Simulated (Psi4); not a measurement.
# SiH3Br (SMILES [SiH3]Br) at wB97M-V/aug-cc-pVQZ (density fitting with def2-universal-jkfit, sweep point 3)

What is the vertical electron affinity of SiH3Br at wB97M-V/aug-cc-pVQZ (density fitting with def2-universal-jkfit, sweep point 3)? 

Program for the calculation: Psi4 1.11.

2 further runs of the same task are left out: 1 that didn't finish, 1 set aside as unsound or not needed.

## 1. The molecule

SiH3Br has 5 atoms, charge 0, and is taken as a singlet. As SMILES, `[SiH3]Br`. The coordinates come from a PBE0-D4/def2-TZVP relaxation.

Bond lengths: Si1–Br2 2.219 Å, Si1–H3 1.481 Å, Si1–H4 1.481 Å, Si1–H5 1.481 Å. Angles: Br2–Si1–H3 108.4°, Br2–Si1–H4 108.4°, Br2–Si1–H5 108.4°, H3–Si1–H4 110.5°, H3–Si1–H5 110.5°, H4–Si1–H5 110.5°.

## 2. The energy at wB97M-V/aug-cc-pVQZ (density fitting with def2-universal-jkfit, sweep point 3)

The input, run.py:

```python
import psi4

psi4.set_memory(1600000000)
psi4.set_num_threads(1)
psi4.core.set_output_file('output.dat', False)

mol = psi4.geometry("""
0 1
Si    -0.147420     0.056100    -0.043220
Br     1.853020    -0.705130     0.543250
H     -1.064550    -0.105170     1.107850
H     -0.625550    -0.731350    -1.202270
H     -0.015510     1.485560    -0.405610
symmetry c1
""")

options = {'reference': 'rks', 'puream': True, 'scf_type': 'df', 'dft_radial_points': 99, 'dft_spherical_points': 590, 'df_basis_scf': 'def2-universal-jkfit'}
psi4.set_options(options)

energy_value, wavefunction = psi4.energy('wb97m-v/aug-cc-pVQZ', molecule=mol, return_wfn=True)
print('E =', round(energy_value, 9))
```

Run with:

```console
$ python run.py
```

output.dat:

```text
[...]
  Running in c1 symmetry.
[...]
  Nuclear repulsion =  150.830234135502508
[...]
  Multiplicity = 1
[...]
  Nalpha       = 26
  Nbeta        = 26
[...]
    Number of basis functions: 315
[...]
   @DF-RKS iter   1: -2865.09082873263560   -1.53441e+00   4.59012e-03 ADIIS/DIIS
[...]
   @DF-RKS iter   7: -2865.37601716992913   -5.47172e-07   3.27594e-07 DIIS
[...]
    Orbital Energies [Eh]
    ---------------------
    Doubly Occupied:
       1A   -483.508973     2A    -66.464522     3A    -62.811779
       4A    -56.498266     5A    -56.496427     6A    -56.496427
       7A     -8.892677     8A     -6.675098     9A     -6.668313
      10A     -6.668313    11A     -5.485357    12A     -3.801461
      13A     -3.798319    14A     -3.798319    15A     -2.757549
      16A     -2.755422    17A     -2.755422    18A     -2.750035
      19A     -2.750035    20A     -0.901996    21A     -0.663462
      22A     -0.478345    23A     -0.478342    24A     -0.462519
      25A     -0.393398    26A     -0.393398
[...]
  @DF-RKS Final Energy: -2865.37601716992913
   => Energetics <=
    Nuclear Repulsion Energy =            150.8302341355025078
    One-Electron Energy =               -4285.9344184190804299
    Two-Electron Energy =                1359.1165380444335824
    DFT Exchange-Correlation Energy =     -89.6048481246146622
    Empirical Dispersion Energy =           0.0000000000000000
    VV10 Nonlocal Energy =                  0.2164771938291820
    Total Energy =                      -2865.3760171699295825
[...]
 Multipole Moments:
 ------------------------------------------------------------------------------------
     Multipole            Electronic (a.u.)      Nuclear  (a.u.)        Total (a.u.)
 ------------------------------------------------------------------------------------
 L = 1.  Multiply by 2.5417464519 to convert [e a0] to [Debye]
 Dipole X            :          9.6015021          -10.0739417           -0.4724396
 Dipole Y            :         -3.6536579            3.8334458            0.1797879
 Dipole Z            :          2.8148555           -2.9533757           -0.1385202
 Magnitude           :                                                    0.5241285
[...]
```

On the terminal:

```text
E = -2865.37601717
```

Run time: 4.1 min. Hardware: 1 thread of Intel Xeon at 2.70GHz, shared host; peak memory 1.8 GiB.

## 3. The doublet anion at the same level

The input, calc.py:

```python
import psi4

psi4.set_memory(1600000000)
psi4.set_num_threads(1)
psi4.core.set_output_file('psi4.out', False)

mol = psi4.geometry("""
-1 2
Si    -0.147420     0.056100    -0.043220
Br     1.853020    -0.705130     0.543250
H     -1.064550    -0.105170     1.107850
H     -0.625550    -0.731350    -1.202270
H     -0.015510     1.485560    -0.405610
units angstrom
symmetry c1
""")

psi4.set_options({
    'basis': 'aug-cc-pVQZ',
    'reference': 'uks',
    'puream': True,
    'scf_type': 'df',
    'dft_radial_points': 99,
    'dft_spherical_points': 590,
    'maxiter': 100,
    'df_basis_scf': 'def2-universal-jkfit',
})

e = psi4.energy("wb97m-v")
print('E =', round(e, 9))
```

Run with:

```console
$ python calc.py
```

psi4.out:

```text
[...]
  Running in c1 symmetry.
[...]
  Nuclear repulsion =  150.830234135502508
[...]
  Multiplicity = 2
[...]
  Nalpha       = 27
  Nbeta        = 26
[...]
    Number of basis functions: 315
[...]
   @DF-UKS iter   1: -2864.94827295310779   -1.39185e+00   4.79788e-03 ADIIS/DIIS
[...]
   @DF-UKS iter  28: -2865.35255071243864   -3.12469e-07   3.18963e-07 DIIS
[...]
   @S^2 Observed:                7.507192864E-01
[...]
    Orbital Energies [Eh]
    ---------------------
    Alpha Occupied:
       1A   -483.382663     2A    -66.318528     3A    -62.685677
       4A    -56.372015     5A    -56.370404     6A    -56.370404
       7A     -8.766837     8A     -6.548652     9A     -6.542820
      10A     -6.542820    11A     -5.340943    12A     -3.657271
      13A     -3.653359    14A     -3.653358    15A     -2.631266
      16A     -2.629376    17A     -2.629376    18A     -2.624771
      19A     -2.624770    20A     -0.777905    21A     -0.527780
      22A     -0.342477    23A     -0.342475    24A     -0.336987
      25A     -0.268501    26A     -0.268500    27A      0.028671
    Alpha Virtual:
[...]
  @DF-UKS Final Energy: -2865.35255071243864
   => Energetics <=
    Nuclear Repulsion Energy =            150.8302341355025078
    One-Electron Energy =               -4292.7161320832719866
    Two-Electron Energy =                1365.9427119811275588
    DFT Exchange-Correlation Energy =     -89.6279705488314846
    Empirical Dispersion Energy =           0.0000000000000000
    VV10 Nonlocal Energy =                  0.2186058030343616
    Total Energy =                      -2865.3525507124386422
[...]
 Multipole Moments:
 ------------------------------------------------------------------------------------
     Multipole            Electronic (a.u.)      Nuclear  (a.u.)        Total (a.u.)
 ------------------------------------------------------------------------------------
 L = 1.  Multiply by 2.5417464519 to convert [e a0] to [Debye]
 Dipole X            :         14.4196712          -10.0739417            4.3457295
 Dipole Y            :         -5.4871232            3.8334458           -1.6536774
 Dipole Z            :          4.2275755           -2.9533757            1.2741999
 Magnitude           :                                                    4.8211616
[...]
```

Standard output:

```text
E = -2865.352550712
```

Run time: 19 min. Hardware: 1 thread of Intel Xeon at 2.70GHz, shared host; peak memory 1.8 GiB.

## 4. Outcome

Level: wB97M-V/aug-cc-pVQZ (density fitting with def2-universal-jkfit, sweep point 3).

| quantity | value |
| --- | --- |
| singlet SiH3Br: total energy | -2865.37602 Eh |
| singlet SiH3Br: dipole moment | 1.33 D |
| singlet SiH3Br: HOMO energy | -10.70 eV |
| singlet SiH3Br: LUMO energy | 0.30 eV |
| singlet SiH3Br: HOMO–LUMO gap | 11.00 eV |
| doublet anion: total energy | -2865.35255 Eh |
| doublet anion: HOMO energy (highest over α and β) | 0.78 eV |
| doublet anion: LUMO energy (lowest over α and β) | 2.64 eV |
| doublet anion: ⟨S²⟩ | 0.751 |
| vertical electron affinity (to the doublet anion) | -0.639 eV |

**Reading.** The anion lies 0.64 eV (14.7 kcal/mol) above the neutral: the electron isn't bound at this level, and such a value depends on the basis. The HOMO (doublet anion) lies at positive energy, 0.78 eV; only total energies tell whether the electron is bound.
